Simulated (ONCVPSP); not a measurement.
# An ONCV potential for lutetium, from input to tests

Aim: build the potential from the settings below, then test how well it stands in for the atom: other configurations, scattering, ghost states and the plane-wave cutoff that it needs.

Program: ONCVPSP 4.0.1. Reference atom: PBE, scalar-relativistic, spherical and spin-unpolarised. All values are calculated.

## (1) The atom and the settings

Typed settings, in words:

* element: lutetium (Lu, Z = 71)
* type: optimised norm-conserving Vanderbilt (ONCV)
* frozen core: [Kr] 4d10
* valence charge: 25
* reference configuration: 4f13 5s2 5p6 5d2 6s2
* partial waves: 5s+6s: rc 1.50 bohr, ncon 4, nbas 9, qcut 7.3 1/bohr, 2 projectors; 5p: rc 1.30 bohr, ncon 3, nbas 7, qcut 7.4 1/bohr, 2 projectors, debl 3.6 Ha; 5d: rc 2.40 bohr, ncon 4, nbas 9, qcut 7.5 1/bohr, 2 projectors, debl 3.5 Ha; 4f: rc 0.70 bohr, ncon 4, nbas 8, qcut 27.2 1/bohr, 2 projectors, debl 2.5 Ha
* local potential: polynomial inside 0.45 bohr (lpopt 2, dvloc0 3 Ha)
* core correction: polynomial model core, fcfact 0.6

An earlier all-electron run gives the scale for the radii.

All-electron outer shells of the reference configuration (PBE, scalar-relativistic, ld1.x):

```csv
shell,level (eV),outermost node (bohr),outermost maximum (bohr)
4d,-200.03,0.23,0.48
5s,-65.17,0.56,1.04
5p,-34.86,0.61,1.18
4f,-16.78,–,0.47
6s,-5.01,1.39,2.93
5d,-2.80,0.68,1.71
6p,-1.39,1.68,4.11
```

## (2) The generation run

Lu.dat

```
# ATOM AND REFERENCE CONFIGURATION
# atsym  z   nc   nv     iexc    psfile
  Lu 71.00    9    5        4      upf
#
#   n    l    f
    1    0    2.00
    2    0    2.00
    2    1    6.00
    3    0    2.00
    3    1    6.00
    3    2   10.00
    4    0    2.00
    4    1    6.00
    4    2   10.00
    4    3   13.00
    5    0    2.00
    5    1    6.00
    5    2    2.00
    6    0    2.00
#
# PSEUDOPOTENTIAL AND OPTIMIZATION
# lmax
    3
#
#   l,   rc,      ep,       ncon, nbas, qcut
    0    1.50    0.00    4    9    7.30
    1    1.30    0.00    3    7    7.40
    2    2.40    0.00    4    9    7.50
    3    0.70    0.00    4    8   27.20
#
# LOCAL POTENTIAL
# lloc, lpopt,  rc(5),   dvloc0
    4    2    0.45    3.00
#
# VANDERBILT-KLEINMAN-BYLANDER PROJECTORs
# l, nproj, debl
    0    2    1.00
    1    2    3.60
    2    2    3.50
    3    2    2.50
#
# MODEL CORE CHARGE
# icmod, fcfact, rcfact
    1    0.60    0.00
#
# LOG DERIVATIVE ANALYSIS
# epsh1, epsh2, depsh
   -4.00    5.00    0.02
#
# OUTPUT GRID
# rlmax, drl
    6.00    0.01
#
# TEST CONFIGURATIONS
# ncnf
    4
# nvcnf
#   n    l    f
    5
    4    3   14.00
    5    0    2.00
    5    1    6.00
    5    2    1.00
    6    0    2.00
#
    5
    4    3   14.00
    5    0    2.00
    5    1    6.00
    5    2    1.00
    6    0    1.00
#
    5
    4    3   14.00
    5    0    2.00
    5    1    6.00
    5    2    1.00
    6    0    0.00
#
    6
    4    3   14.00
    5    0    2.00
    5    1    6.00
    5    2    1.00
    6    0    1.00
    6    1    1.00
#
```

Started as:

```sh
$ oncvpsp.x < Lu.dat > Lu.out
```

The output, Lu.out (without the consistency checks and plot data):

```text
ONCVPSP  (Optimized Norm-Conservinng Vanderbilt PSeudopotential)
scalar-relativistic version 4.0.1

#   n    l    f        energy (Ha)
    1    0    2.00    -2.3245446E+03
    2    0    2.00    -3.9593986E+02
    2    1    6.00    -3.4832189E+02
    3    0    2.00    -8.9993491E+01
    3    1    6.00    -7.5706899E+01
    3    2   10.00    -5.8565594E+01
    4    0    2.00    -1.8164969E+01
    4    1    6.00    -1.3471387E+01
    4    2   10.00    -7.3511385E+00
    4    3   13.00    -6.1671373E-01
    5    0    2.00    -2.3951040E+00
    5    1    6.00    -1.2812491E+00
    5    2    2.00    -1.0298432E-01
    6    0    2.00    -1.8407005E-01

Reference configufation results
  iterations    34
  all-electron total energy (Ha)   -1.45629428D+04

Begin loop to  construct optimized pseudo wave functions
and semi-local pseudopoentials for all angular momenta

Calculating optimized projector #   1

 for l=   0

    Fraction of norm inside rc  0.827365
    Optimizing pswf for qcut=   7.29 a_B^-1,  ecut=  26.55 Ha
    Residual kinetic energy error=  4.41D-05 Ha

    Energy error per electron        Cutoff
         Ha          eV             Ha
         0.01000     0.27211       17.31
         0.00100     0.02721       21.61
         0.00010     0.00272       25.39
         0.00001     0.00027       71.49

Calculating optimized projector #   2

 for l=   0

    Fraction of norm inside rc  0.039017
    Optimizing pswf for qcut=   7.29 a_B^-1,  ecut=  26.55 Ha
    Residual kinetic energy error=  1.23D-05 Ha

    Energy error per electron        Cutoff
         Ha          eV             Ha
         0.01000     0.27211       13.31
         0.00100     0.02721       19.03
         0.00010     0.00272       23.19
         0.00001     0.00027       27.47

   Wellstate for l =  1  n =  7
     eigenvalue =   2.3188
     asymptotic potential =   2.8188
     half-point radius =  3.1594

Calculating optimized projector #   1

 for l=   1

    Fraction of norm inside rc  0.498716
    Optimizing pswf for qcut=   7.40 a_B^-1,  ecut=  27.39 Ha
    Residual kinetic energy error=  2.94D-04 Ha

    Energy error per electron        Cutoff
         Ha          eV             Ha
         0.01000     0.27211       18.32
         0.00100     0.02721       24.29
         0.00010     0.00272       55.86
         0.00001     0.00027      128.87

Calculating optimized projector #   2

 for l=   1

    Fraction of norm inside rc  0.065477
    Optimizing pswf for qcut=   7.40 a_B^-1,  ecut=  27.39 Ha
    Residual kinetic energy error=  3.04D-04 Ha

    Energy error per electron        Cutoff
         Ha          eV             Ha
         0.01000     0.27211       17.21
         0.00100     0.02721       24.58
         0.00010     0.00272       37.56
         0.00001     0.00027       90.41

   Wellstate for l =  2  n =  8
     eigenvalue =   3.3970
     asymptotic potential =   3.8970
     half-point radius =  4.2812

Calculating optimized projector #   1

 for l=   2

    Fraction of norm inside rc  0.560775
    Optimizing pswf for qcut=   7.50 a_B^-1,  ecut=  28.14 Ha
    Residual kinetic energy error=  1.16D-09 Ha

    Energy error per electron        Cutoff
         Ha          eV             Ha
         0.01000     0.27211        8.82
         0.00100     0.02721       12.56
         0.00010     0.00272       15.94
         0.00001     0.00027       18.92

Calculating optimized projector #   2

 for l=   2

    Fraction of norm inside rc  0.178866
    Optimizing pswf for qcut=   7.50 a_B^-1,  ecut=  28.14 Ha
    Residual kinetic energy error=  3.20D-09 Ha

    Energy error per electron        Cutoff
         Ha          eV             Ha
         0.01000     0.27211       11.56
         0.00100     0.02721       14.81
         0.00010     0.00272       17.05
         0.00001     0.00027       19.08

   Wellstate for l =  3  n =  5
     eigenvalue =   1.8833
     asymptotic potential =   2.3833
     half-point radius =  2.3269

Calculating optimized projector #   1

 for l=   3

    Fraction of norm inside rc  0.613887
    Optimizing pswf for qcut=  27.22 a_B^-1,  ecut= 370.36 Ha
    Residual kinetic energy error=  4.95D-07 Ha

    Energy error per electron        Cutoff
         Ha          eV             Ha
         0.01000     0.27211      245.37
         0.00100     0.02721      283.65
         0.00010     0.00272      313.92
         0.00001     0.00027      338.13

Calculating optimized projector #   2

 for l=   3

    Fraction of norm inside rc  0.061890
    Optimizing pswf for qcut=  27.22 a_B^-1,  ecut= 370.36 Ha
    Residual kinetic energy error=  7.67D-08 Ha

    Energy error per electron        Cutoff
         Ha          eV             Ha
         0.01000     0.27211      212.88
         0.00100     0.02721      258.73
         0.00010     0.00272      296.20
         0.00001     0.00027      326.74

Construct Vanderbilt / Kleinmman-Bylander projectors

B matrix Hermiticity error, ll=   0
   1   2    2.5170E-04

  Orthonormal projector coefficients  2.8462E+01  1.8751E+00

B matrix Hermiticity error, ll=   1
   1   2   -5.0775E-04

  Orthonormal projector coefficients  2.5564E+01  1.9618E+00

B matrix Hermiticity error, ll=   2
   1   2    1.7247E-04

  Orthonormal projector coefficients  1.3687E+01  6.9518E-01

B matrix Hermiticity error, ll=   3
   1   2    8.3126E-04

  Orthonormal projector coefficients -4.0375E+01 -7.4852E+00

Model core correction analysis
  based on d2Exc/dn_idn_j

d2excae - all-electron derivatives

   -2.257779D-02   -1.176067D-02   -8.437703D-03   -2.475357D-03
   -8.175433D-04
   -1.175855D-02   -2.750293D-02   -2.401376D-02   -8.512775D-03
   -1.346298D-03
   -8.437688D-03   -2.403552D-02   -2.443031D-02   -1.170287D-02
   -1.655546D-03
   -2.525130D-03   -8.734663D-03   -1.224648D-02   -1.051204D-02
   -2.521006D-03
   -8.921958D-04   -1.633302D-03   -2.472919D-03   -3.685830D-03
   -1.661281D-03

d2excps - pseudofunction derivatives with no core correction

   -4.531800D-02   -1.542693D-02   -1.002849D-02   -2.655139D-03
   -1.170437D-03
   -1.542483D-02   -2.892969D-02   -2.512423D-02   -8.972193D-03
   -1.478786D-03
   -1.002850D-02   -2.514605D-02   -2.523929D-02   -1.195414D-02
   -1.751426D-03
   -2.704903D-03   -9.194132D-03   -1.249790D-02   -1.051862D-02
   -2.566043D-03
   -1.245081D-03   -1.765812D-03   -2.568977D-03   -3.731350D-03
   -1.676032D-03

rms 2nd derivative error    4.712275E-03

Polynomial model core charge

d2excps - pseudofunction derivatives with core correction

   -2.533250D-02   -1.210013D-02   -8.527805D-03   -2.452345D-03
   -8.449023D-04
   -1.209804D-02   -2.630042D-02   -2.367032D-02   -8.748780D-03
   -1.261401D-03
   -8.527795D-03   -2.369207D-02   -2.440398D-02   -1.182124D-02
   -1.636822D-03
   -2.502095D-03   -8.970639D-03   -1.236486D-02   -1.048977D-02
   -2.546040D-03
   -9.195185D-04   -1.548350D-03   -2.454194D-03   -3.711091D-03
   -1.654608D-03

rms 2nd derivative error    6.221485E-04

Pseudoatom total energy -273.224422

Diagnostic tests using Vanderbilt-Kleinman-Bylander pseudopotentials
  1 or more projectors used as specified by nproj input data

   l    rcore       rmatch      e in        delta e   norm test  slope test

   0   1.5002724   1.5458239  -2.3951040  -0.0000065   1.0001761   1.0001861
   0   1.5002724   1.5458239  -0.1840700   0.0000049   1.0000673   1.0000600

   1   1.3074243   1.3471205  -1.2812491   0.0000550   1.0001495   1.0003388
   1   1.3074243   1.3471205   2.3187509   0.0000522   1.0005567   1.0005567

   2   2.4066370   2.4797077  -0.1029843  -0.0000003   1.0000110   1.0000095
   2   2.4066370   2.4797077   3.3970157   0.0000296   1.0000824   1.0000824

   3   0.7018213   0.7231301  -0.6167137   0.0001962   1.0005042   1.0002618
   3   0.7018213   0.7231301   1.8832863  -0.0002629   1.0010199   1.0010199

 Testing for bound ghosts
   n   l    E NL Schr. Eq   E Basis Diag.   E Cutoff

       0                      -35.030885    155.29  WARNING - GHOST(-)
   1   0       -2.395110       -2.395078    155.29
   2   0       -0.184065       -0.041878    155.29

       1                      -10.985822    129.56  WARNING - GHOST(-)
   2   1       -1.281194       -1.279439    129.56

   3   2       -0.102985       -0.100175     76.45

   4   3       -0.616518       -0.586481    788.25

 Testing for highly-localized positive-energy ghosts
       l    <radius>/rc     E Basis Diag.   E Cutoff

       2        0.201183        1.715199     76.45  WARNING - GHOST(+)

Test configuration 0

   n   l     f        eae           eps        diff
   1   0  2.0000-2324.54457584
   2   0  2.0000 -395.93985779
   2   1  6.0000 -348.32189495
   3   0  2.0000  -89.99349107
   3   1  6.0000  -75.70689899
   3   2 10.0000  -58.56559422
   4   0  2.0000  -18.16496856
   4   1  6.0000  -13.47138745
   4   2 10.0000   -7.35113846
   4   3 13.0000   -0.61671373   -0.61651754    1.96D-04
   5   0  2.0000   -2.39510397   -2.39511048   -6.52D-06
   5   1  6.0000   -1.28124914   -1.28119418    5.50D-05
   5   2  2.0000   -0.10298432   -0.10298459   -2.79D-07
   6   0  2.0000   -0.18407005   -0.18406511    4.94D-06

    Total energies and differences
      AE_ref= -1.45629428D+04  AE_tst= -1.45629428D+04  dif=  0.00D+00
      PS_ref= -2.73224422D+02  PS_tst= -2.73224422D+02  dif=  4.55D-13
      PSP excitation error= -4.55D-13

Test configuration 1

   n   l     f        eae           eps        diff
   1   0  2.0000-2324.26820613
   2   0  2.0000 -395.64221708
   2   1  6.0000 -348.02734846
   3   0  2.0000  -89.66179606
   3   1  6.0000  -75.37577554
   3   2 10.0000  -58.23778677
   4   0  2.0000  -17.84942303
   4   1  6.0000  -13.16281919
   4   2 10.0000   -7.05274527
   4   3 14.0000   -0.35366993   -0.34288527    1.08D-02
   5   0  2.0000   -2.24388440   -2.24549001   -1.61D-03
   5   1  6.0000   -1.16354316   -1.16726887   -3.73D-03
   5   2  1.0000   -0.06429442   -0.06534850   -1.05D-03
   6   0  2.0000   -0.17122821   -0.17083102    3.97D-04

    Total energies and differences
      AE_ref= -1.45629428D+04  AE_tst= -1.45633443D+04  dif= -4.02D-01
      PS_ref= -2.73224422D+02  PS_tst= -2.73617112D+02  dif= -3.93D-01
      PSP excitation error= -8.81D-03

Test configuration 2

   n   l     f        eae           eps        diff
   1   0  2.0000-2324.51635311
   2   0  2.0000 -395.88900639
   2   1  6.0000 -348.27421229
   3   0  2.0000  -89.90819034
   3   1  6.0000  -75.62217856
   3   2 10.0000  -58.48417305
   4   0  2.0000  -18.09594391
   4   1  6.0000  -13.40936529
   4   2 10.0000   -7.29926503
   4   3 14.0000   -0.60010037   -0.58974840    1.04D-02
   5   0  2.0000   -2.49061525   -2.49247776   -1.86D-03
   5   1  6.0000   -1.41031480   -1.41424302   -3.93D-03
   5   2  1.0000   -0.28920603   -0.29075327   -1.55D-03
   6   0  1.0000   -0.37522948   -0.37495751    2.72D-04

    Total energies and differences
      AE_ref= -1.45629428D+04  AE_tst= -1.45630736D+04  dif= -1.31D-01
      PS_ref= -2.73224422D+02  PS_tst= -2.73346656D+02  dif= -1.22D-01
      PSP excitation error= -8.56D-03

Test configuration 3

   n   l     f        eae           eps        diff
   1   0  2.0000-2324.81237825
   2   0  2.0000 -396.18303970
   2   1  6.0000 -348.56837581
   3   0  2.0000  -90.20111884
   3   1  6.0000  -75.91512588
   3   2 10.0000  -58.77716856
   4   0  2.0000  -18.38923957
   4   1  6.0000  -13.70277486
   4   2 10.0000   -7.59274822
   4   3 14.0000   -0.89339711   -0.88321718    1.02D-02
   5   0  2.0000   -2.78461510   -2.78662659   -2.01D-03
   5   1  6.0000   -1.70270275   -1.70674173   -4.04D-03
   5   2  1.0000   -0.55354634   -0.55548610   -1.94D-03

    Total energies and differences
      AE_ref= -1.45629428D+04  AE_tst= -1.45625856D+04  dif=  3.57D-01
      PS_ref= -2.73224422D+02  PS_tst= -2.72858736D+02  dif=  3.66D-01
      PSP excitation error= -8.49D-03

Test configuration 4

   n   l     f        eae           eps        diff
   1   0  2.0000-2324.32215671
   2   0  2.0000 -395.69552332
   2   1  6.0000 -348.08066264
   3   0  2.0000  -89.71490976
   3   1  6.0000  -75.42889021
   3   2 10.0000  -58.29090523
   4   0  2.0000  -17.90271175
   4   1  6.0000  -13.21613482
   4   2 10.0000   -7.10606703
   4   3 14.0000   -0.40699771   -0.39640926    1.06D-02
   5   0  2.0000   -2.29781486   -2.29942634   -1.61D-03
   5   1  6.0000   -1.21709715   -1.22080280   -3.71D-03
   5   2  1.0000   -0.10452244   -0.10573803   -1.22D-03
   6   0  1.0000   -0.20226308   -0.20189722    3.66D-04
   6   1  1.0000   -0.07282801   -0.07275776    7.02D-05

    Total energies and differences
      AE_ref= -1.45629428D+04  AE_tst= -1.45632186D+04  dif= -2.76D-01
      PS_ref= -2.73224422D+02  PS_tst= -2.73491706D+02  dif= -2.67D-01
      PSP excitation error= -8.55D-03
```

Wall time 7.2 s (1 thread, shared host).

Partial waves on a coarse radial grid (AE all-electron, PS pseudo):

```tsv
r (bohr)	5d AE	5d PS
0.120	0.1788	0.0018
0.240	-0.0412	0.0132
0.360	-0.2528	0.0410
0.480	-0.2477	0.0882
0.600	-0.1129	0.1538
0.720	0.0601	0.2335
0.840	0.2240	0.3199
0.960	0.3612	0.4053
1.080	0.4679	0.4826
1.200	0.5459	0.5470
1.320	0.5996	0.5960
1.440	0.6336	0.6296
1.560	0.6520	0.6491
1.680	0.6587	0.6570
1.800	0.6565	0.6556
1.920	0.6479	0.6475
2.040	0.6347	0.6345
2.160	0.6182	0.6182
2.280	0.5997	0.5997
2.400	0.5798	0.5798
2.520	0.5592	0.5592
2.640	0.5382	0.5382
2.760	0.5171	0.5171
2.880	0.4962	0.4962
3.000	0.4754	0.4754
3.120	0.4550	0.4550
```

Densities times 4π (e/bohr³); a dash where the program caps the true core:

```tsv
r (bohr)	pseudo valence	true core	model core
0.120	4.722	–	305.3
0.360	146.4	319.6	232.4
0.600	52.24	90.5	82.61
0.840	21.55	11.74	11.74
1.080	11.45	1.317	1.317
1.320	5.969	0.1496	0.1496
1.560	2.893	0.01763	0.01763
1.800	1.419	0.002149	0.002149
2.040	0.7475	0.0002702	0.0002702
2.280	0.4375	3.475e-05	3.475e-05
2.520	0.2842	4.584e-06	4.584e-06
2.760	0.1994	6.098e-07	6.098e-07
3.000	0.1463	1e-07	1e-07
```

## (3) The configuration tests of the same run

The tests as a table, with energies relative to 4f13 5s2 5p6 5d2 6s2.

```tsv
valence configuration	charge	ΔE all-electron (eV)	error AE − PS (meV)
4f14 5s2 5p6 5d1 6s2	0	-10.925	-240
4f14 5s2 5p6 5d1 6s1	+1	-3.559	-233
4f14 5s2 5p6 5d1 6s0	+2	9.720	-231
4f14 5s2 5p6 5d1 6s1 6p1	0	-7.506	-233
```

## (4) Does it scatter like the atom?

Taken from the files of the generation run. The phase is arctan(r·R′/R) of the radial function R, unwrapped, with energies in Ha. A pole is an energy at which the radial function vanishes at the test radius. The pseudo phase is shifted by a multiple of π to meet the all-electron one at the reference energy. Levels narrower than the energy grid can be missing from the poles. The last column is the largest difference on the grid between −0.5 and +0.5 Ha.

```tsv
channel	radius (bohr)	reference (Ha)	poles AE	poles PS	window around the reference with phases within 0.05 rad (Ha)	largest difference near zero (rad)
s	1.52	-0.18	-1.05	-1.05	below 4.0	0.000
p	1.32	-1.28	2.73	2.73	the whole range	0.000
d	2.44	-0.10	0.47, 4.47	0.47, 1.72, 4.48	below 1.6	0.001
f	0.71	-0.62	4.66	4.66	the whole range	0.000
```

Phases (rad) along the scan:

```tsv
E (Ha)	d AE	d PS	f AE	f PS
-3.98	1.397	1.397	0.075	0.075
-3.50	1.383	1.382	-0.119	-0.119
-3.02	1.364	1.364	-0.321	-0.321
-2.54	1.339	1.339	-0.515	-0.515
-2.06	1.302	1.302	-0.690	-0.690
-1.58	1.243	1.243	-0.840	-0.840
-1.10	1.122	1.122	-0.965	-0.965
-0.62	0.712	0.712	-1.069	-1.069
-0.14	-0.961	-0.961	-1.155	-1.155
0.34	-1.510	-1.510	-1.227	-1.227
0.82	-1.705	-1.706	-1.288	-1.288
1.30	-1.924	-1.930	-1.340	-1.340
1.78	-2.626	-5.638	-1.385	-1.385
2.26	-4.077	-7.213	-1.424	-1.424
2.74	-4.445	-7.587	-1.459	-1.459
3.22	-4.572	-7.713	-1.491	-1.491
3.70	-4.640	-7.782	-1.520	-1.520
4.18	-4.688	-7.829	-1.546	-1.546
4.66	-4.727	-7.869	-1.571	-1.571
```

## (5) Convergence and ghost test

Read off the output, the cutoffs (Ha) at which the residual kinetic energy of the hardest occupied pseudo-wave falls to 1 and 0.1 mHa per electron: 284 Ha and 314 Ha.

The program's own ghost test: GHOST(-) flagged for s at -953.2 eV, p at -298.9 eV; GHOST(+) flagged for d at 46.7 eV.

Cutoff (Ha) at which the first wave of each channel reaches a given error (Ha per electron):

```tsv
error	s	p	d	f
1.0e-02	17.3	18.3	8.8	245.4
3.2e-03	19.6	21.4	10.6	266.6
1.0e-03	21.6	24.3	12.6	283.7
3.2e-04	23.3	27.4	14.3	300.9
1.0e-04	25.4	55.9	15.9	313.9
3.2e-05	30.0	93.3	17.5	327.9
1.0e-05	71.5	128.9	18.9	338.1
```

## (6) Results

| quantity | value |
| --- | --- |
| cutoffs for 1 and 0.1 mHa per electron, occupied waves | 284 Ha and 314 Ha |
| bound ghosts | s at -953.24 eV, p at -298.94 eV |
| GHOST(+) flags | d at 47 eV |
| largest test error (AE − PS) | -240 meV, for 4f14 5s2 5p6 5d1 6s2 |
| largest phase difference near zero energy, channels read | 0.001 rad |
| rms error of d²Exc/dn², without and with the model core | 4.71 and 0.62 mHa |

What this shows: It has a bound ghost (s, p), a state that the atom doesn't have, and that rules the file out. The worst unpolarised test, 4f14 5s2 5p6 5d1 6s2, is off by 240 meV on 10.9 eV; by total energies transferability rates as poor. By its cutoff, 284 Ha for the looser tolerance, it is very hard. At the looser tolerance the 4f wave is the slowest; 5p needs 24 Ha. Near zero energy the phases of the channels with partial waves agree within 0.001 rad. The program also flags highly localised states, GHOST(+) (d). All of this concerns the isolated atom, not yet a solid.
